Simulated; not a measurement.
# A series on the rocksalt structure: TiB, ZrB, HfB: table of relaxed lattice constants and trends in Python

A script is to give a table of relaxed lattice constants and trends; the system is a series on the rocksalt structure: TiB, ZrB, HfB.

Program: an electronic-structure code through its Python package. Level of theory: DFT PBE, plane waves, PAW. These are calculated values, not measurements.

## (1) Starting point

TiB Fm-3m: Symmetry: Fm-3m, No. 225, cubic system. The conventional cell has a = 4.630 Å, b = 4.630 Å, c = 4.630 Å, α = 90.00°, β = 90.00°, γ = 90.00°. Ti (site symmetry m-3m) is surrounded by 6 B at 2.31 Å. B (site symmetry m-3m) is surrounded by 6 Ti at 2.31 Å.

ZrB Fm-3m: Symmetry: Fm-3m, No. 225, cubic system. Conventional cell: a = 4.910 Å, b = 4.910 Å, c = 4.910 Å, α = 90.00°, β = 90.00°, γ = 90.00°. Around Zr (site symmetry m-3m) lie 6 B at 2.46 Å. B (site symmetry m-3m) is surrounded by 6 Zr at 2.46 Å.

HfB Fm-3m: Symmetry: Fm-3m, No. 225, cubic system. The conventional cell has a = 4.910 Å, b = 4.910 Å, c = 4.910 Å, α = 90.00°, β = 90.00°, γ = 90.00°. Hf (site symmetry m-3m) has 6 B at 2.46 Å as nearest neighbours. Around B (site symmetry m-3m) lie 6 Hf at 2.46 Å.

No structure file is read: the coordinates are typed or built in the script.

## (2) The script

series_tib.py reads:

```python
"""A chemical series on the rocksalt structure: relaxed cells and their trends."""

import dft as az
import matplotlib.pyplot as plt
import numpy as np


def rocksalt(a_site, b_site, a):
    return az.Crystal.rocksalt(a_site, b_site, a=a)


def compute(name, crystal, relax=True):
    calc = (
        crystal.calculation()
        .functional("PBE")
        .basis(550)  # plane waves up to this kinetic energy
        .kpoints(spacing=0.3)  # sampling of the Brillouin zone
        .occupations("fermi_dirac", width=0.05)  # the run then minimises F = E - TS
        .stress()  # GPa
        .band_table()  # levels at the mesh points
    )
    if relax:
        calc = calc.relax(force_tolerance=0.02, cell=True)
    return calc.run(threads=1)

def bulk_modulus(name, outcome, step=0.01):
    # B = -V dP/dV from the pressures of two uniformly scaled cells, atoms held at their fractions
    pressure = []
    for factor in (1 - step, 1.0, 1 + step):
        cell = az.Crystal(lattice=az.Lattice.of(outcome.lattice.cell_ang * factor ** (1 / 3)))
        for site in outcome.report["lattice"]["sites"]:
            cell = cell.atom(site["symbol"], site["position_frac"])
        pressure.append(np.trace(compute(name, cell, relax=False).report["stress_gpa"]) / 3)
    slope, bend = (pressure[0] - pressure[2]) / (2 * step), abs(pressure[0] + pressure[2] - 2 * pressure[1])
    # a jump of mesh or basis between the cells shows as a kink: no modulus then
    return float(slope) if bend < 12 * step**2 * abs(slope) + 0.15 and abs(pressure[1]) < 1.5 else float("nan")


def volume_per_atom(outcome):
    return abs(np.linalg.det(outcome.lattice.cell_ang)) / len(outcome.lattice.sites)


def main() -> None:
    # rough a for each member; the cell is relaxed
    phases = {}
    phases["TiB"] = rocksalt("Ti", "B", 4.63)
    phases["ZrB"] = rocksalt("Zr", "B", 4.91)
    phases["HfB"] = rocksalt("Hf", "B", 4.91)

    done = {}
    for name, crystal in phases.items():
        try:
            done[name] = compute(name, crystal)
        except az.NonConvergedError as error:
            print(name, "did not converge:", str(error)[:120])

    rows = [(name, (4 * len(o.lattice.sites) * volume_per_atom(o)) ** (1 / 3), volume_per_atom(o), bulk_modulus(name, o)) for name, o in done.items()]
    print("  compound       a (A)  V (A^3/atom)     B (GPa)")
    for row in rows:
        print(f"{str(row[0]):>10}  {row[1]:10.3f}  {row[2]:12.3f}  {row[3]:10.0f}")
    plt.figure(figsize=(4.5, 3))
    plt.bar([row[0] for row in rows], [row[1] for row in rows])
    plt.ylabel("a (A)")
    plt.tight_layout()
    plt.savefig("series.png", dpi=100)


if __name__ == "__main__":
    main()
```

## (3) The calls as engine input

The engine receives this input (first run):

```yaml
crystal:
  lattice:
    - [0.0, 2.315, 2.315]
    - [2.315, 0.0, 2.315]
    - [2.315, 2.315, 0.0]
  atoms:
    - { symbol: Ti, position: [0.0, 0.0, 0.0] }
    - { symbol: B, position: [0.5, 0.5, 0.5] }
basis:
  ecutwfc: 550.0
kpoints:
  mp_grid:
    kspacing: 0.3
hamiltonian:
  xc: pbe
scf:
  occupations:
    method: fermi_dirac
    width: 0.05
relax:
  f_tol: 0.02
  cell: {}
output:
  stress: true
  eigenvalues: true
```

## (4) The run

The run is started by

```bash
python series_tib.py
```

The program printed:

```text
  compound       a (A)  V (A^3/atom)     B (GPa)
       TiB       4.531        11.630         169
       ZrB       4.905        14.750         160
       HfB       4.834        14.122         169
```

It took 34 s on 1 thread of Arm Neoverse V1, shared host; peak memory 0.45 GiB.

Lines on the test bed's own set-up are left out of the output.

## (5) The engine's runs

The 12 runs, in the order started:

```
run   kind of run         system  energy (eV/atom)  final volume (Å³/atom)  pressure (GPa)  SCF cycles in all  CPU time (s)
  1    relaxation  TiB (2 atoms)        -1328.1170                   11.63            0.00                 31           5.6
  2    relaxation  ZrB (2 atoms)        -2170.2678                   14.75            0.00                 23           5.2
  3    relaxation  HfB (2 atoms)        -7939.0538                   14.12            0.04                 34           9.3
  4  single point  TiB (2 atoms)        -1328.1206                   11.51            1.68                  6          0.96
  5  single point  TiB (2 atoms)        -1328.1212                   11.63           -0.11                  6             1
  6  single point  TiB (2 atoms)        -1328.1164                   11.75           -1.70                  6          0.84
  7  single point  ZrB (2 atoms)        -2170.2670                   14.60            1.64                  6             1
  8  single point  ZrB (2 atoms)        -2170.2678                   14.75            0.00                  6             1
  9  single point  ZrB (2 atoms)        -2170.2670                   14.90           -1.57                  6          0.95
 10  single point  HfB (2 atoms)        -7939.0530                   13.98            1.77                  7           1.6
 11  single point  HfB (2 atoms)        -7939.0538                   14.12            0.04                  7           1.6
 12  single point  HfB (2 atoms)        -7939.0531                   14.26           -1.61                  7           1.5
```

Energies are free energies F = E - TS of the smeared occupations. Totals carry meaning only in balanced differences at one level of theory.

## (6) Path of the relaxation of run 2

Step by step:

```csv
step,energy from step 1 (eV/cell),largest force component (eV/Å),pressure (GPa),volume (Å³)
1,0.0000,0.0000,-0.50,29.59
2,0.0000,0.0000,0.56,29.40
3,-0.0001,0.0000,0.00,29.50
4,-0.0001,0.0000,0.00,29.50
```

Step 1 is the start. Step 4 repeats the geometry before it on a plane-wave basis chosen anew for that cell, so its energy need not be comparable with the rows above. Step 2 was tried and not accepted.

Lengths and angles in the start's conventional setting:

|  | before | after | change |
| --- | --- | --- | --- |
| a (Å) | 4.910 | 4.905 | -0.1 % |
| b (Å) | 4.910 | 4.905 | -0.1 % |
| c (Å) | 4.910 | 4.905 | -0.1 % |
| volume (Å³/atom) | 14.80 | 14.75 | -0.3 % |
| shortest distance (Å) | 2.455 | 2.452 | -0.1 % |
| space group (0.01 Å) | Fm-3m | Fm-3m | same |

The run keeps the 48 symmetry operations of the start, so it could not have lowered the symmetry.

## (7) How the relaxation of run 3 went

Step by step:

```
step  energy from step 1 (eV/cell)  largest force component (eV/Å)  pressure (GPa)  volume (Å³)
   1                        0.0000                          0.0000           -7.14        29.59
   2                        0.0067                          0.0000            9.22        26.88
   3                       -0.0309                          0.0000           -0.55        28.34
   4                       -0.0311                          0.0000            0.04        28.24
   5                       -0.0311                          0.0000            0.04        28.24
```

Step 1 is the start. Step 5 repeats the geometry before it on a plane-wave basis chosen anew for that cell, so its energy need not be comparable with the rows above. Step 2 was tried and not accepted.

Lengths and angles in the start's conventional setting:

|  | before | after | change |
| --- | --- | --- | --- |
| a (Å) | 4.910 | 4.834 | -1.5 % |
| b (Å) | 4.910 | 4.834 | -1.5 % |
| c (Å) | 4.910 | 4.834 | -1.5 % |
| volume (Å³/atom) | 14.80 | 14.12 | -4.6 % |
| shortest distance (Å) | 2.455 | 2.417 | -1.5 % |
| space group (0.01 Å) | Fm-3m | Fm-3m | same |

The run keeps the 48 symmetry operations of the start, so it could not have lowered the symmetry.

## (8) Outcome

```
                                quantity                 value
                           runs compared                    12
TiB (run 1): relaxed volume, space group  11.63 Å³/atom, Fm-3m
ZrB (run 2): relaxed volume, space group  14.75 Å³/atom, Fm-3m
HfB (run 3): relaxed volume, space group  14.12 Å³/atom, Fm-3m
```

What this shows: From smallest to largest: TiB (11.63 Å³), HfB (14.12 Å³) and ZrB (14.75 Å³). The largest is 27 % above the smallest. In run 2, the volume shrank by 0.3 % over 1 move, and the space group stayed Fm-3m. In run 3, over 2 moves the cell shrank by 4.6 % in volume, and the space group stayed Fm-3m. What to keep in mind:
- For the metals among these cells the mesh is coarse, so their volumes and pressures are rough.
- The bulk modulus is taken at fixed shape and positions, an upper value where these are free.
- Pressure is positive in compression.
- Spin-orbit coupling, which matters for elements this heavy, is left out.
- The cells are built on a prototype by substitution; a member may or may not take this structure in nature. Whether this is the phase that is stable at ambient conditions was not tested.
